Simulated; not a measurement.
**SI2 (element-swapped structure): how the settings move a single-point run**

Aim: see which settings change the result for SI2 (element-swapped structure), by how much, and at what cost.

Program: an electronic-structure code. Level of theory: reference: DFT r2SCAN, plane waves, PAW, scalar-relativistic, no spin polarisation. These are calculated values, not measurements.

## 1. The structure to begin with

The structure is trigonal, space group P-3m1 (No. 164). The conventional cell has a = 4.085 Å, b = 4.085 Å, c = 6.861 Å, α = 90.00°, β = 90.00°, γ = 120.00°. S (site symmetry -3m) is surrounded by 6 I at 2.92 Å. I (site symmetry 3m) has 3 S at 2.92 Å as nearest neighbours.

Structure file:

```cif
data_structure
_symmetry_space_group_name_H-M 'P-3m1'
_symmetry_Int_Tables_number 164
_cell_length_a 4.0854
_cell_length_b 4.0854
_cell_length_c 6.8606
_cell_angle_alpha 90.000
_cell_angle_beta 90.000
_cell_angle_gamma 120.000
_cell_volume 99.17
loop_
_atom_site_label
_atom_site_type_symbol
_atom_site_symmetry_multiplicity
_atom_site_Wyckoff_symbol
_atom_site_fract_x
_atom_site_fract_y
_atom_site_fract_z
_atom_site_occupancy
S1 S 1 a 0.00000 0.00000 0.00000 1
I1 I 2 d 0.66667 0.33333 0.25000 1
```

## 2. Reference

Contents of input.yaml:

```yaml
crystal:
  lattice:
    - [2.042704, 3.538067, 0.0]
    - [-2.042704, 3.538067, 0.0]
    - [0.0, 0.0, 6.860597]
  atoms:
    - { symbol: S, position: [0.0, 0.0, 0.0] }
    - { symbol: I, position: [0.33333, 0.33334, 0.25] }
    - { symbol: I, position: [0.66667, 0.66666, 0.75] }
  symmetry: { tolerance: 0.0003 }
kpoints:
  mp_grid: { grid: [5, 5, 3], shift: [0, 0, 0] }
magnetization:
  spin_polarized: false
scf:
  occupations: { method: fermi_dirac }
hamiltonian:
  pseudopotentials: { kind: paw }
  xc: r2scan
basis:
  ecutwfc: 500
output:
  forces: true
  stress: true
  eigenvalues: true
```

The run is started by

```console
$ dft run input.yaml --threads 1 --pin off --max-ram 2560MiB --backend cpu --events-out ev --progress --plain --runs-dir out
```

What it wrote (excerpt; [...] marks lines left out):

```text
Warning: the atoms were moved onto the symmetric positions of the space group found under crystal.symmetry.tolerance 3.0e-4 (fractional; no operation is sought that the atoms, as they stand in a round, miss by more than twice it, and no atom is moved by as much as it), and the run uses [...]
Warning: RAYON_NUM_THREADS=1 ignored (pool sized by the plan → 1); use --threads N
[...]
Pseudopotentials: kind: paw
Pseudopotential: S, paw, valence charge 6, recommended cutoff 500 eV (meta_gga), S.paw
Pseudopotential: I, paw, valence charge 17, recommended cutoff 500 eV (meta_gga), I.paw
Functional definition: r2SCAN
[...]
Crystal: 3 atoms, lattice volume = 99.166 Å³
Basis set: ecut = 500 eV, 2563 PW (Γ), exchange–correlation on 120×120×216 points (64 copies of the dense FFT grid, shifted against one another)
Bands: 24, of which v1, the nominal top of the filled ones, is band 20 counted from 1 (19 counted from 0)
Symmetry: 12 space group operations
Space group: P-3m1 (ITA 164), of the structure as read, at distance tolerance 1.4e-3 Å
k-points: 12 of 75
[...]
SCF iter   1: F=—  HF=-15959.772961 eV  |F-HF|=—  |Δ(HF+E_count)|=         —  Δρ=5.08e-3  dr2=2.00e-2  dr2_τ=4.24e-3  ethr=1.77e-3  ⟨swp⟩=6.8  Hψ=1433  notcnv=0
[...]
SCF iter   8: F=-15959.779690 eV  HF=-15959.779690 eV  |F-HF|=1.27e-11  |Δ(HF+E_count)|=   2.67e-8  Δρ=3.10e-6  dr2=1.52e-8  dr2_τ=2.73e-10  ethr=2.50e-10  ⟨swp⟩=6.5  Hψ=1319  notcnv=0
[...]
SCF converged after 8 iterations
Free energy (F): -15959.779690 eV
[...]
E sigma→0 (E₀):  -15959.714645 eV
Entropy (-TS):   -0.130090 eV (-43.363 meV/atom)
Fermi energy:    6.478341 eV
[...]
--- Forces (eV/Å), atoms counted from 1 ---
  atom   1  S      0.00000000     0.00000000     0.00000000
  atom   2  I      0.00000000     0.00000000     0.27714964
  atom   3  I     -0.00000000     0.00000000    -0.27714964
[...]
--- Stress (GPa, compression-positive) ---
        1.070817      -0.000000       0.000000
        0.000000       1.070817       0.000000
       -0.000000       0.000000       0.396721
  P = ⅓ Tr σ = 0.8461 GPa (8.461 kbar)
--- Band table (eV; the first three rows and the last of 12) ---
  k-point 0: bands = ["-40.1692", "-40.1688", "-40.1581", "-40.1581", "-40.1574", "-40.1574", "-40.1310", "-40.1310", "-40.1309", "-40.1309", "-9.1792", "-7.1051", "-5.1624", "3.0204", "3.0204", "3.1677", "3.2230", "4.5450", "4.5450", "6.3174", "6.3306", "6.3306", "12.4722", "13.0827"]
[...]
```

Wall time 6.5 s (1 thread of Arm Neoverse V2, shared host); peak memory 0.54 GiB.

## 3. Changed: n_extra_bands 8

Edit input.yaml of step 2 so:

```diff
@@ -16,2 +16,3 @@
   occupations: { method: fermi_dirac }
+  n_extra_bands: 8
 hamiltonian:
```

The run is started by

```console
$ dft run input.yaml --threads 1 --pin off --max-ram 2560MiB --backend cpu --events-out ev --progress --plain --runs-dir out
```

What it wrote (excerpt; [...] marks lines left out):

```text
Warning: the atoms were moved onto the symmetric positions of the space group found under crystal.symmetry.tolerance 3.0e-4 (fractional; no operation is sought that the atoms, as they stand in a round, miss by more than twice it, and no atom is moved by as much as it), and the run uses [...]
Warning: RAYON_NUM_THREADS=1 ignored (pool sized by the plan → 1); use --threads N
scf.n_extra_bands = 8 over 20 filled bands (N_el = 40.0): the run solves 28 bands
[...]
Pseudopotentials: kind: paw
Pseudopotential: S, paw, valence charge 6, recommended cutoff 500 eV (meta_gga), S.paw
Pseudopotential: I, paw, valence charge 17, recommended cutoff 500 eV (meta_gga), I.paw
Functional definition: r2SCAN
[...]
Crystal: 3 atoms, lattice volume = 99.166 Å³
Basis set: ecut = 500 eV, 2563 PW (Γ), exchange–correlation on 120×120×216 points (64 copies of the dense FFT grid, shifted against one another)
Bands: 28, of which v1, the nominal top of the filled ones, is band 20 counted from 1 (19 counted from 0)
Symmetry: 12 space group operations
Space group: P-3m1 (ITA 164), of the structure as read, at distance tolerance 1.4e-3 Å
k-points: 12 of 75
[...]
SCF iter   1: F=—  HF=-15959.772859 eV  |F-HF|=—  |Δ(HF+E_count)|=         —  Δρ=5.07e-3  dr2=1.99e-2  dr2_τ=4.22e-3  ethr=1.77e-3  ⟨swp⟩=7.2  Hψ=1728  notcnv=0  defer=11
[...]
SCF iter   7: F=-15959.779690 eV  HF=-15959.779690 eV  |F-HF|=1.90e-8  |Δ(HF+E_count)|=   2.64e-7  Δρ=3.86e-6  dr2=3.86e-8  dr2_τ=4.93e-10  ethr=2.50e-10  ⟨swp⟩=11.7  Hψ=1709  notcnv=0
[...]
SCF converged after 7 iterations
Free energy (F): -15959.779690 eV
[...]
E sigma→0 (E₀):  -15959.714646 eV
Entropy (-TS):   -0.130089 eV (-43.363 meV/atom)
Fermi energy:    6.478357 eV
[...]
--- Forces (eV/Å), atoms counted from 1 ---
  atom   1  S     -0.00000000     0.00000000     0.00000000
  atom   2  I      0.00000000     0.00000000     0.27710770
  atom   3  I     -0.00000000    -0.00000000    -0.27710770
[...]
--- Stress (GPa, compression-positive) ---
        1.070797       0.000000       0.000000
        0.000000       1.070797      -0.000000
        0.000000       0.000000       0.396703
  P = ⅓ Tr σ = 0.8461 GPa (8.461 kbar)
--- Band table (eV; the first three rows and the last of 12) ---
[...]
```

Wall time 6.4 s (1 thread of Arm Neoverse V2, shared host); peak memory 0.54 GiB.

Same state: the changed band count leaves the energy within 0.5 meV/atom. Cost: 7 SCF cycles against 8.

## 4. Variant: ecutrho_ratio 9

Edit input.yaml of step 2 so:

```diff
@@ -21,2 +21,3 @@
   ecutwfc: 500
+  ecutrho_ratio: 9
 output:
@@ -25 +26,5 @@
   eigenvalues: true
+  write_density: true
+  write_potential: true
+  elf: true
+  volumetric_format: npy
```

The run is started by

```console
$ dft run input.yaml --threads 1 --pin off --max-ram 2560MiB --backend cpu --events-out ev --progress --plain --runs-dir out
```

What it wrote (excerpt; [...] marks lines left out):

```text
Warning: the atoms were moved onto the symmetric positions of the space group found under crystal.symmetry.tolerance 3.0e-4 (fractional; no operation is sought that the atoms, as they stand in a round, miss by more than twice it, and no atom is moved by as much as it), and the run uses [...]
Warning: RAYON_NUM_THREADS=1 ignored (pool sized by the plan → 1); use --threads N
[...]
Pseudopotentials: kind: paw
Pseudopotential: S, paw, valence charge 6, recommended cutoff 500 eV (meta_gga), S.paw
Pseudopotential: I, paw, valence charge 17, recommended cutoff 500 eV (meta_gga), I.paw
Functional definition: r2SCAN
[...]
Crystal: 3 atoms, lattice volume = 99.166 Å³
Basis set: ecut = 500 eV, 2563 PW (Γ), exchange–correlation on 180×180×320 points (64 copies of the dense FFT grid, shifted against one another)
Bands: 24, of which v1, the nominal top of the filled ones, is band 20 counted from 1 (19 counted from 0)
Symmetry: 12 space group operations
Space group: P-3m1 (ITA 164), of the structure as read, at distance tolerance 1.4e-3 Å
k-points: 12 of 75
[...]
SCF iter   1: F=—  HF=-15959.773116 eV  |F-HF|=—  |Δ(HF+E_count)|=         —  Δρ=5.08e-3  dr2=2.00e-2  dr2_τ=4.24e-3  ethr=1.77e-3  ⟨swp⟩=7.0  Hψ=1445  notcnv=0
[...]
SCF iter   8: F=-15959.779684 eV  HF=-15959.779684 eV  |F-HF|=1.08e-9  |Δ(HF+E_count)|=   1.15e-7  Δρ=2.75e-6  dr2=1.56e-8  dr2_τ=3.26e-10  ethr=2.50e-10  ⟨swp⟩=11.8  Hψ=2194  notcnv=0
[...]
SCF converged after 8 iterations
Free energy (F): -15959.779684 eV
[...]
E sigma→0 (E₀):  -15959.714639 eV
Entropy (-TS):   -0.130090 eV (-43.363 meV/atom)
Fermi energy:    6.478338 eV
[...]
--- Forces (eV/Å), atoms counted from 1 ---
  atom   1  S     -0.00000000     0.00000000     0.00000000
  atom   2  I      0.00000000     0.00000000     0.27713892
  atom   3  I     -0.00000000    -0.00000000    -0.27713892
[...]
--- Stress (GPa, compression-positive) ---
        1.070804       0.000000      -0.000000
        0.000000       1.070804       0.000000
        0.000000       0.000000       0.396722
  P = ⅓ Tr σ = 0.8461 GPa (8.461 kbar)
--- Band table (eV; the first three rows and the last of 12) ---
[... band rows left out ...]
[...]
```

Run time: 13 s. Hardware: 1 thread of Arm Neoverse V2, shared host; peak memory 1.1 GiB.

Changing the numerical grids hardly moves the energy: 0.0 meV/atom.

## 5. Variant: eigensolver.kind davidson, basis.precision f64

Edit input.yaml of step 2 so:

```diff
@@ -16,2 +16,3 @@
   occupations: { method: fermi_dirac }
+  eigensolver: { kind: davidson }
 hamiltonian:
@@ -21,2 +22,3 @@
   ecutwfc: 500
+  precision: f64
 output:
```

The run is started by

```console
$ dft run input.yaml --threads 1 --pin off --max-ram 2560MiB --backend cpu --events-out ev --progress --plain --runs-dir out
```

What it wrote (excerpt; [...] marks lines left out):

```text
Warning: the atoms were moved onto the symmetric positions of the space group found under crystal.symmetry.tolerance 3.0e-4 (fractional; no operation is sought that the atoms, as they stand in a round, miss by more than twice it, and no atom is moved by as much as it), and the run uses [...]
Warning: RAYON_NUM_THREADS=1 ignored (pool sized by the plan → 1); use --threads N
[...]
Pseudopotentials: kind: paw
Pseudopotential: S, paw, valence charge 6, recommended cutoff 500 eV (meta_gga), S.paw
Pseudopotential: I, paw, valence charge 17, recommended cutoff 500 eV (meta_gga), I.paw
Functional definition: r2SCAN
[...]
Crystal: 3 atoms, lattice volume = 99.166 Å³
Basis set: ecut = 500 eV, 2563 PW (Γ), exchange–correlation on 120×120×216 points (64 copies of the dense FFT grid, shifted against one another)
Bands: 24, of which v1, the nominal top of the filled ones, is band 20 counted from 1 (19 counted from 0)
Symmetry: 12 space group operations
Space group: P-3m1 (ITA 164), of the structure as read, at distance tolerance 1.4e-3 Å
[...]
SCF iter   8: F=-15959.779690 eV  HF=-15959.779690 eV  |F-HF|=5.15e-10  |Δ(HF+E_count)|=   2.85e-8  Δρ=2.67e-6  dr2=9.83e-9  dr2_τ=2.59e-10  ethr=4.21e-10  ⟨swp⟩=3.8  Hψ=802  notcnv=0
the search or the solves at the SCF's close seem to have found levels that the self-consistency loop had missed (the run counts 1). By its estimate they hold under 1e-12 electrons; where the run keeps them, the occupations were computed again with them
[...]
SCF converged after 8 iterations
Free energy (F): -15959.779690 eV
[...]
E sigma→0 (E₀):  -15959.714646 eV
Entropy (-TS):   -0.130089 eV (-43.363 meV/atom)
Fermi energy:    6.478314 eV
[...]
--- Forces (eV/Å), atoms counted from 1 ---
  atom   1  S      0.00000000     0.00000000     0.00000000
  atom   2  I      0.00000000    -0.00000000     0.27713674
  atom   3  I     -0.00000000     0.00000000    -0.27713674
[...]
--- Stress (GPa, compression-positive) ---
        1.070802       0.000000      -0.000000
        0.000000       1.070802       0.000000
       -0.000000       0.000000       0.396744
  P = ⅓ Tr σ = 0.8461 GPa (8.461 kbar)
--- Band table (eV; the first three rows and the last of 12) ---
[... band rows left out ...]
[...]
```

Run time: 8 s. Hardware: 1 thread of Arm Neoverse V2, shared host; peak memory 0.53 GiB.

Energy and cycle count are those of the reference, so the change (solver and arithmetic precision) left the result and the number of cycles as they were.

## 6. A run with other settings

Edit input.yaml of step 2 so:

```diff
@@ -15,3 +15,4 @@
 scf:
-  occupations: { method: fermi_dirac }
+  occupations: { method: fixed }
+  max_iter: 50
 hamiltonian:
```

The run is started by

```console
$ dft run input.yaml --threads 1 --pin off --max-ram 2560MiB --backend cpu --events-out ev --progress --plain --runs-dir out
```

What it wrote (excerpt; [...] marks lines left out):

```text
Warning: the atoms were moved onto the symmetric positions of the space group found under crystal.symmetry.tolerance 3.0e-4 (fractional; no operation is sought that the atoms, as they stand in a round, miss by more than twice it, and no atom is moved by as much as it), and the run uses [...]
Warning: RAYON_NUM_THREADS=1 ignored (pool sized by the plan → 1); use --threads N
[...]
Pseudopotentials: kind: paw
Pseudopotential: S, paw, valence charge 6, recommended cutoff 500 eV (meta_gga), S.paw
Pseudopotential: I, paw, valence charge 17, recommended cutoff 500 eV (meta_gga), I.paw
Functional definition: r2SCAN
[...]
Crystal: 3 atoms, lattice volume = 99.166 Å³
Basis set: ecut = 500 eV, 2563 PW (Γ), exchange–correlation on 120×120×216 points (64 copies of the dense FFT grid, shifted against one another)
Bands: 24, of which v1, the nominal top of the filled ones, is band 20 counted from 1 (19 counted from 0)
Symmetry: 12 space group operations
Space group: P-3m1 (ITA 164), of the structure as read, at distance tolerance 1.4e-3 Å
k-points: 12 of 75
[...]
SCF iter   1: F=—  HF=-15959.565076 eV  |F-HF|=—  |Δ(HF+E_count)|=         —  Δρ=4.10e-3  dr2=1.73e-2  dr2_τ=2.96e-3  ethr=1.77e-3  ⟨swp⟩=4.9  Hψ=1139  notcnv=0  defer=25
[...]
SCF iter   7: F=-15959.573185 eV  HF=-15959.573185 eV  |F-HF|=8.85e-9  |Δ(HF+E_count)|=   3.06e-8  Δρ=3.49e-6  dr2=2.08e-8  dr2_τ=8.14e-10  ethr=2.50e-10  ⟨swp⟩=10.8  Hψ=1668  notcnv=0
WARN: a fill by count may have filled part of one level: at k-index 0 the highest filled band, 6.319245 eV, and the lowest empty band, 6.319245 eV, stand 1.066e-14 eV apart, within the solve's uncertainty, 3.162e-4 eV. If they are one level, whatever splits it, however little, can move [...]
SCF converged after 7 iterations
Free energy (F): -15959.573185 eV
[...]
E sigma→0 (E₀):  -15959.573185 eV
Fermi energy:    6.786721 eV
[...]
--- Forces (eV/Å), atoms counted from 1 ---
  atom   1  S     -0.00000000     0.00000000     0.00000000
  atom   2  I     -0.00000000     0.00000000     0.14910377
  atom   3  I      0.00000000    -0.00000000    -0.14910377
[...]
--- Stress (GPa, compression-positive) ---
        0.340137      -0.000000       0.000000
       -0.000000       0.340137       0.000000
        0.000000       0.000000       1.425334
  P = ⅓ Tr σ = 0.7019 GPa (7.019 kbar)
--- Band table (eV; the first three rows and the last of 12) ---
[... band rows left out ...]
[...]
```

Run time: 6 s. Hardware: 1 thread of Arm Neoverse V2, shared host; peak memory 0.53 GiB.

## 7. Can this result be trusted?

This run ends as converged, with warnings (band overlap at count, metallic iterate, structure snapped to symmetry). 

Look at the input: scf.occupations.method is fixed. What could go wrong: fixed occupations where they can't hold. The run converged, but that does not make its result sound.

The way back: set scf.occupations.method to fermi_dirac.

Changing the smearing moves the energy by +47.2 meV/atom (σ→0 values), and the largest force goes from 0.28 to 0.15 eV/Å. Cost: 7 SCF cycles against 8.

## 8. Side by side

| run | ending | energy change | pressure (GPa) | gap (eV) | force (eV/Å) | cycles | time |
| --- | --- | --- | --- | --- | --- | --- | --- |
| reference | converged | 0 | 0.8 | 0.00 | 0.28 | 8 | 6.5 s |
| 1: n_extra_bands 8 | converged | 0.0 meV/atom | 0.8 | 0.00 | 0.28 | 7 | 6.4 s |
| 2: ecutrho_ratio 9 | converged | 0.0 meV/atom | 0.8 | 0.00 | 0.28 | 8 | 13 s |
| 3: eigensolver.kind davidson, basis.precision f64 | converged | 0.0 meV/atom | 0.8 | 0.00 | 0.28 | 8 | 8 s |
| 4: occupations.method fixed | converged | +47.2 meV/atom (σ→0) | 0.7 | 0.00 | 0.15 | 7 | 6 s |

Times don't compare one to one where runs were asked for different outputs or read a saved state (see the inputs); cycles may leave out searches for a lower state.

Residual by cycle in the longest SCF loop of each run; runs are numbered as in the table. The quantity is the density residual dr2, in eV.

| cycle | reference | run 1 | run 2 | run 3 | run 4 |
| --- | --- | --- | --- | --- | --- |
| 1 | 0.02 | 0.0199 | 0.02 | 0.0203 | 0.0173 |
| 2 | 0.0028 | 0.00269 | 0.00284 | 0.00366 | 0.00331 |
| 3 | 4.0e-4 | 4.0e-4 | 4.0e-4 | 4.7e-4 | 1.9e-4 |
| 4 | 1.4e-4 | 1.4e-4 | 1.5e-4 | 1.6e-4 | 2.0e-5 |
| 5 | 1.9e-5 | 1.9e-5 | 2.0e-5 | 1.5e-5 | 1.5e-6 |
| 6 | 3.0e-6 | 3.7e-7 | 4.7e-6 | 1.1e-6 | 2.2e-7 |
| 7 | 2.1e-7 | 3.9e-8 | 1.7e-7 | 1.7e-7 | 2.1e-8 |
| 8 | 1.5e-8 | - | 1.6e-8 | 9.8e-9 | - |

**Reading.** Run 4 forced a fixed filling on bands that overlap, as the log warns, so it is not on the ground state.

The reference has limits of its own: its mesh is coarse for a cell with so small a gap or none; the structure is made up and not relaxed.
